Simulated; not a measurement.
# GeH3 (charge -1): active-space calculation from a Python script

Wanted for GeH3 (charge -1): an active-space calculation. SMILES: [GeH3-].

Computed with the Python package of the program. The levels of theory stand in the script.

### 1 The system

Bond lengths: Ge1–H2 1.550 Å, Ge1–H3 1.550 Å, Ge1–H4 1.550 Å. Angles: H2–Ge1–H3 109.5°, H2–Ge1–H4 109.5°, H3–Ge1–H4 109.5°.

The script holds or builds the structure itself.

### 2 Script

Contents of geh3_cas.py:

```python
# -*- coding: utf-8 -*-
"""Static correlation in GeH3(-): natural occupations of an active space."""

import dft as az

GEOMETRY = """
Ge    0.00100   -0.00210    0.38760
H    -0.87090   -1.17310   -0.13350
H    -0.58160    1.34160   -0.12040
H     1.45160   -0.16630   -0.13370
"""

molecule = az.Crystal.molecule()
for line in GEOMETRY.strip().splitlines():
    symbol, *xyz = line.split()
    molecule = molecule.atom(symbol, [float(v) for v in xyz])

calculation = (
    molecule.calculation()
    .basis(gaussian="def2-SVP")
    .charge(-1)
    .correlation(active_electrons=6, active_orbitals=6)
)
for method in [None, "sc_nevpt2"]:
    summary = (calculation if method is None else calculation.correlation(method)).run(threads=1, backend="cpu").report
    space = summary["configurations"]
    state = space["states"][0]
    print(method or "casscf", f"total {summary['free_energy_ev'] / 27.211386246:.6f} Ha, active-space state {state['energy']['hartree']:.6f} Ha, mean field {summary['reference_energy_ev'] / 27.211386246:.6f} Ha")
    print("  determinants", state["n_determinants"], " natural occupations", [round(n, 3) for n in space["natural_occupations"]])
print("effectively unpaired electrons, sum of min(n, 2 - n):", round(sum(min(n, 2 - n) for n in space["natural_occupations"]), 3))
```

### 3 The run

Launch:

```sh
$ python geh3_cas.py
```

Output:

```text
casscf total -2076.833952 Ha, active-space state -2076.833952 Ha, mean field -2076.792435 Ha
  determinants 400  natural occupations [1.982, 1.976, 1.976, 0.031, 0.018, 0.018]
sc_nevpt2 total -2077.041652 Ha, active-space state -2076.833940 Ha, mean field -2076.792435 Ha
  determinants 400  natural occupations [1.982, 1.976, 1.976, 0.031, 0.018, 0.018]
effectively unpaired electrons, sum of min(n, 2 - n): 0.133
```

Wall time 3.3 s (1 thread of Arm Neoverse V1, shared host); peak memory 0.16 GiB.

### 4 What each run gave

From the records of these 2 runs:

```csv
run,method,energy (eV),SCF cycles,CPU time (s)
1,not set,-56513.5308,10,1.5
2,sc_nevpt2,-56519.1826,10,1.4
```

### 5 Outcome

| quantity | value |
| --- | --- |
| natural occupations | 1.982, 1.976, 1.976, 0.031, 0.018, 0.018 |
| runs compared | 2 |

In words: The natural occupations stay near whole numbers, so one determinant describes the state well. Both runs converged. What to keep in mind:
- The geometry is a force-field or estimated start, not a minimum of this method, and the basis set is short of its limit. The active space starts as a window about the frontier orbitals and is then optimised, not chosen by chemistry.
- Anions want diffuse functions, which this basis lacks.
